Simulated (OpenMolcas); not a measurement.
**Rh³⁺ among point charges: CASSCF and CASPT2 levels and susceptibility**

How does a field of 5 point charges split the states of Rh³⁺, and what χT follows?

The numbers are computed with OpenMolcas 26.06 (state-averaged CASSCF and CASPT2, spin-orbit coupling by RASSI with atomic mean-field integrals), except any that are marked as measured or tabulated.

## 1. The atom as given

| Quantity | Value |
| --- | --- |
| Species | Rh³⁺ (rhodium, Z = 45, 42 electrons) |
| Basis | ANO-RCC-VDZP [6s5p3d1f], 43 functions |
| Scalar Hamiltonian | DKH2, point nucleus |
| Inactive shells | 1s 2s 2p 3s 3p 3d 4s 4p |
| Active space | 6 electrons in 5 orbitals (4d) |
| Some configurations of this space | 4d⁶ |
| Orbitals | optimised for each spin and parity, averaged over all roots |

The outer shells:

4d6
```
4d [↑↓][↑ ][↑ ][↑ ][↑ ]
```

The ion sits among 5 point charges of -1.5 e arranged as a square pyramid (C4v), 1.75 Å from the ion, with the axial distance 1.977 Å.

Each step is its own input file, run in one work folder so that later steps find the files of earlier ones. Labels, J, g values, rates, χT and fits are worked out afterwards by a script from the matrices that RASSI stores.

## 2. One- and two-electron integrals

File a.inp:

```
&GATEWAY
Coord
1

Rh 0.0 0.0 0.0
Basis=ANO-RCC-VDZP
Group=NoSym
NoMove
AngMom=0.0 0.0 0.0
AMFI
XField
5 Angstrom 0
1.750000 0.000000 0.000000 -1.500000
0.000000 1.750000 0.000000 -1.500000
-1.750000 0.000000 0.000000 -1.500000
0.000000 -1.750000 0.000000 -1.500000
0.000000 0.000000 1.977500 -1.500000
&SEWARD
```

The run is started by

```bash
$ OMP_NUM_THREADS=1 MOLCAS_MEM=1689 MOLCAS_PROJECT=a pymolcas a.inp > a.log
```

Standard output:

```text
Basis set label: RH.ANO-RCC...6S5P3D1F.

      Electronic valence basis set:
      ------------------
      Associated Effective Charge  45.000000 au
      Associated Actual Charge     45.000000 au
      Nuclear Model: Point charge

      Shell  nPrim  nBasis  Cartesian Spherical Contaminant
         s      21       6        X
         p      18       5        X
         d      13       3                 X
         f       6       1                 X
                  Relativistic Douglas-Kroll-Hess integrals:
                    - DKH order of Hamiltonian: 2
                    - DKH order of Properties : 0
                  Atomic mean-field integrals
```

## 3. Reference wave functions, quintets, 5 roots

File a.inp:

```
&RASSCF
FileOrb=start.orb
Symmetry=1
Spin=5
nActEl=6 0 0
Inactive=18
Ras2=5
CIRoot=5 5 1
SDav=5
CIMx=300
Iter=120 100
PrWF=0.3
OrbListing=Nothing
MaxOrb=0
>>> COPY $Project.JobIph JOB001
```

The run is started by

```bash
$ OMP_NUM_THREADS=1 MOLCAS_MEM=1689 MOLCAS_PROJECT=a pymolcas a.inp > a.log
```

start.orb holds the contracted functions of the basis, ordered by shell, or the orbitals of the step before.

Standard output, cut to the lines that bear on the results:

```text
[...]
      Number of active orbitals                  5
[...]
      Spin quantum number                      2.0
[...]
      Active orbitals                            5
[...]
      Number of CSFs                             5
      Number of root(s) required                 5
[...]
      Convergence after 10 iterations
[...]
      Natural orbitals and occupation numbers for root  1
      sym 1:   1.000000   2.000000   1.000000   1.000000   1.000000
      Natural orbitals and occupation numbers for root  2
      sym 1:   1.000000   2.000000   1.000000   1.000000   1.000000
      Natural orbitals and occupation numbers for root  3
      sym 1:   1.000000   1.000000   1.000000   2.000000   1.000000
::    RASSCF root number  1 Total energy:  -4785.27606262
::    RASSCF root number  2 Total energy:  -4785.26900030
::    RASSCF root number  3 Total energy:  -4785.26900030
::    RASSCF root number  4 Total energy:  -4785.22862198
::    RASSCF root number  5 Total energy:  -4785.17310073
```

## 4. CASSCF: triplets, 45 roots

File a.inp:

```
&RASSCF
FileOrb=start.orb
Symmetry=1
Spin=3
nActEl=6 0 0
Inactive=18
Ras2=5
CIRoot=45 45 1
SDav=45
CIMx=300
Iter=120 100
PrWF=0.3
OrbListing=Nothing
MaxOrb=0
>>> COPY $Project.JobIph JOB002
```

Standard output, cut to the lines that bear on the results:

```text
[...]
      Number of active orbitals                  5
[...]
      Spin quantum number                      1.0
[...]
      Active orbitals                            5
[...]
      Number of CSFs                            45
      Number of root(s) required                45
[...]
      Convergence after  8 iterations
[...]
      Natural orbitals and occupation numbers for root  1
      sym 1:   1.003705   1.926132   1.926132   1.047129   0.096902
      Natural orbitals and occupation numbers for root  2
      sym 1:   0.997165   1.958145   1.972148   1.009585   0.062956
      Natural orbitals and occupation numbers for root  3
      sym 1:   1.958145   1.009585   1.972148   0.997165   0.062956
::    RASSCF root number  1 Total energy:  -4785.23252063
::    RASSCF root number  2 Total energy:  -4785.22632946
::    RASSCF root number  3 Total energy:  -4785.22632946
[...]
::    RASSCF root number 27 Total energy:  -4785.10680313
::    RASSCF root number 28 Total energy:  -4785.10425111
::    RASSCF root number 29 Total energy:  -4785.10425111
::    RASSCF root number 30 Total energy:  -4785.09880169
```

## 5. Reference wave functions, singlets, 50 roots

File a.inp:

```
&RASSCF
FileOrb=start.orb
Symmetry=1
Spin=1
nActEl=6 0 0
Inactive=18
Ras2=5
CIRoot=50 50 1
SDav=50
CIMx=300
Iter=120 100
PrWF=0.3
OrbListing=Nothing
MaxOrb=0
>>> COPY $Project.JobIph JOB003
```

Standard output, cut to the lines that bear on the results:

```text
[...]
      Number of active orbitals                  5
[...]
      Spin quantum number                      0.0
[...]
      Active orbitals                            5
[...]
      Number of CSFs                            50
      Number of root(s) required                50
[...]
      Convergence after  7 iterations
[...]
      Natural orbitals and occupation numbers for root  1
      sym 1:   1.250138   1.707590   1.707591   0.079644   1.255037
      Natural orbitals and occupation numbers for root  2
      sym 1:   1.823541   1.887124   1.887123   0.333870   0.068343
      Natural orbitals and occupation numbers for root  3
      sym 1:   1.935255   1.061799   1.912920   0.109369   0.980657
::    RASSCF root number  1 Total energy:  -4785.18009256
::    RASSCF root number  2 Total energy:  -4785.17999498
::    RASSCF root number  3 Total energy:  -4785.17715949
[...]
::    RASSCF root number 27 Total energy:  -4785.06857259
::    RASSCF root number 28 Total energy:  -4785.06857259
::    RASSCF root number 29 Total energy:  -4785.06833824
::    RASSCF root number 30 Total energy:  -4785.05198506
```

## 6. RASSI: spin-orbit coupling between the states

File a.inp:

```
&RASSI
NrOfJobIphs=3 5 45 50
1 2 3 4 5
1 2 3 4 5 6 7 8 9 10 11 12 13 14 15 16 17 18 19 20 21 22 23 24 25 26 27
28 29 30 31 32 33 34 35 36 37 38 39 40 41 42 43 44 45
1 2 3 4 5 6 7 8 9 10 11 12 13 14 15 16 17 18 19 20 21 22 23 24 25 26 27
28 29 30 31 32 33 34 35 36 37 38 39 40 41 42 43 44 45 46 47 48 49 50
IphNames
JOB001
JOB002
JOB003
EJob
SpinOrbit
DIPRint=1.0
SOCoupling=1000.0
Subsets=2
Property=9
'ANGMOM' 1 'ANGMOM' 2 'ANGMOM' 3 'MLTPL  1' 1 'MLTPL  1' 2 'MLTPL  1' 3
'AMFI' 1 'AMFI' 2 'AMFI' 3
SOProperty=3
'ANGMOM' 1 'ANGMOM' 2 'ANGMOM' 3
```

Standard output, cut to the lines that bear on the results:

```text
SPIN-FREE ENERGIES:
  (Shifted by EMIN (a.u.) =      -4785.2760626218)
 SF State       Relative EMIN(au)   Rel lowest level(eV)    D:o, cm**(-1)      L_eff
     1             0.0000000000        0.0000000000              0.0000         1.9
     2             0.0070623181        0.1921754659           1549.9997         2.0
     3             0.0070623181        0.1921754659           1549.9997         2.0
     6             0.0435419896        1.1848378965           9556.3621         3.7
     4             0.0474406464        1.2909257530          10412.0184         2.0
     7             0.0497331583        1.3533081786          10915.1666         3.9
     8             0.0497331583        1.3533081786          10915.1666         3.9
     9             0.0572469540        1.5577689755          12564.2541         3.9
    10             0.0727491231        1.9796044881          15966.5870         3.9
    11             0.0727491231        1.9796044881          15966.5870         3.9
[...]
Eigenvalues of complex Hamiltonian:
   -----------------------------------
  (Shifted by EMIN (a.u.) =      -4785.2760626218)
 SO State       Relative EMIN(au)   Rel lowest level(eV)    D:o, cm**(-1)     J-value
     1            -0.0055790453        0.0000000000              0.0000         3.8
     2            -0.0050956636        0.0131534848            106.0900         3.6
     3            -0.0050956636        0.0131534848            106.0900         3.6
     4            -0.0035772452        0.0544717539            439.3443         3.1
     5            -0.0034224720        0.0586833498            473.3131         3.1
     6             0.0021268747        0.2096887658           1691.2540         2.3
     7             0.0021268747        0.2096887658           1691.2540         2.3
     8             0.0051370862        0.2916007918           2351.9190         1.9
     9             0.0054072185        0.2989514659           2411.2062         1.9
    10             0.0066146113        0.3318063000           2676.1983         2.5
    11             0.0066146113        0.3318063001           2676.1983         2.5
[...]
```

These steps took 26 s in all on 1 thread of Arm Neoverse V1, shared host.

Spin-free states:

| state | degeneracy | E (cm-1) | free-ion L (%) |
| --- | --- | --- | --- |
| quintet | 1 | 0 | D (100) |
| quintet | 2 | 1550 | D (100) |
| triplet | 1 | 9556 | G (39) |
| quintet | 1 | 10412 | D (100) |
| triplet | 2 | 10915 | H (40) |
| triplet | 1 | 12564 | H (44) |
| triplet | 2 | 15967 | H (48) |
| triplet | 1 | 18843 | G (44) |
| triplet | 2 | 20428 | G (42) |
| triplet | 1 | 20599 | H (75) |
| singlet | 1 | 21063 | D (51) |
| singlet | 1 | 21084 | G (54) |
| singlet | 2 | 21707 | I (46) |
| triplet | 1 | 22014 | H (64) |
| triplet | 2 | 22111 | H (60) |
| singlet | 1 | 22533 | I (51) |
| quintet | 1 | 22598 | D (100) |
| triplet | 1 | 23351 | F (54) |
| triplet | 1 | 23423 | H (49) |
| triplet | 2 | 23631 | F (54) |
| singlet | 1 | 24204 | I (81) |
| triplet | 1 | 25615 | G (79) |
| singlet | 2 | 25778 | I (43) |
| singlet | 1 | 26776 | I (47) |

With spin-orbit coupling:

```json
{"E (cm-1)": "0.0", "Degeneracy": "1", "2S+1": "5", "g": ""}
{"E (cm-1)": "106.1", "Degeneracy": "2", "2S+1": "5", "g": "0.00 0.00 3.71"}
{"E (cm-1)": "439.3", "Degeneracy": "1", "2S+1": "5", "g": ""}
{"E (cm-1)": "473.3", "Degeneracy": "1", "2S+1": "5", "g": ""}
{"E (cm-1)": "1691", "Degeneracy": "2", "2S+1": "5", "g": "0.00 0.00 9.92"}
{"E (cm-1)": "2352", "Degeneracy": "1", "2S+1": "5", "g": ""}
{"E (cm-1)": "2411", "Degeneracy": "1", "2S+1": "5", "g": ""}
{"E (cm-1)": "2676", "Degeneracy": "2", "2S+1": "5", "g": "0.00 0.00 2.76"}
{"E (cm-1)": "2802", "Degeneracy": "1", "2S+1": "5", "g": ""}
{"E (cm-1)": "3424", "Degeneracy": "1", "2S+1": "5", "g": ""}
{"E (cm-1)": "3526", "Degeneracy": "2", "2S+1": "5", "g": "0.00 0.00 5.46"}
{"E (cm-1)": "9499", "Degeneracy": "1", "2S+1": "3", "g": ""}
{"E (cm-1)": "9672", "Degeneracy": "2", "2S+1": "3", "g": "0.00 0.00 2.01"}
{"E (cm-1)": "10247", "Degeneracy": "1", "2S+1": "3", "g": ""}
{"E (cm-1)": "10736", "Degeneracy": "1", "2S+1": "5", "g": ""}
{"E (cm-1)": "10932", "Degeneracy": "1", "2S+1": "5", "g": ""}
{"E (cm-1)": "11141", "Degeneracy": "2", "2S+1": "5", "g": "0.00 0.00 3.65"}
{"E (cm-1)": "11519", "Degeneracy": "1", "2S+1": "5", "g": ""}
{"E (cm-1)": "12302", "Degeneracy": "1", "2S+1": "3", "g": ""}
{"E (cm-1)": "12309", "Degeneracy": "1", "2S+1": "3", "g": ""}
{"E (cm-1)": "12344", "Degeneracy": "2", "2S+1": "3", "g": "0.00 0.00 0.05"}
{"E (cm-1)": "12687", "Degeneracy": "1", "2S+1": "3", "g": ""}
{"E (cm-1)": "14322", "Degeneracy": "2", "2S+1": "3", "g": "0.00 0.00 2.17"}
{"E (cm-1)": "14638", "Degeneracy": "1", "2S+1": "3", "g": ""}
```

The table of states holds 24 of 76 computed; the rest, higher up, is left out. Principal g values are given for doublets only; a zero marks a field direction without first-order Zeeman splitting.

Powder χT (cm³ K/mol): 0.13 at 2 K, 0.33 at 5 K, 0.66 at 10 K, 1.32 at 20 K, 2.95 at 50 K, 3.97 at 100 K, 4.30 at 150 K, 4.47 at 200 K, 4.57 at 250 K, 4.63 at 300 K.

Orbitals of the lowest block (energies include the constant potential of the surroundings):

| shell | space | energy (hartree) | mean occupation | ⟨r²⟩ (bohr²) |
| --- | --- | --- | --- | --- |
| 1s | inactive | -856.6252 | 2.000 | 0.00140 |
| 2s | inactive | -126.5226 | 2.000 | 0.0236 |
| 2p | inactive | -113.1303 | 6.000 | 0.0187 |
| 3s | inactive | -23.2425 | 2.000 | 0.173 |
| 3p | inactive | -18.7118 | 6.000 | 0.175 |
| 3d | inactive | -11.4470 | 10.000 | 0.163 |
| 4s | inactive | -2.8789 | 2.000 | 1.09 |
| 4p | inactive | -1.4810 | 6.000 | 1.30 |
| 4d | RAS2 |  | 6.000 | 2.45 |

(Part 1 of 2 ends here.)
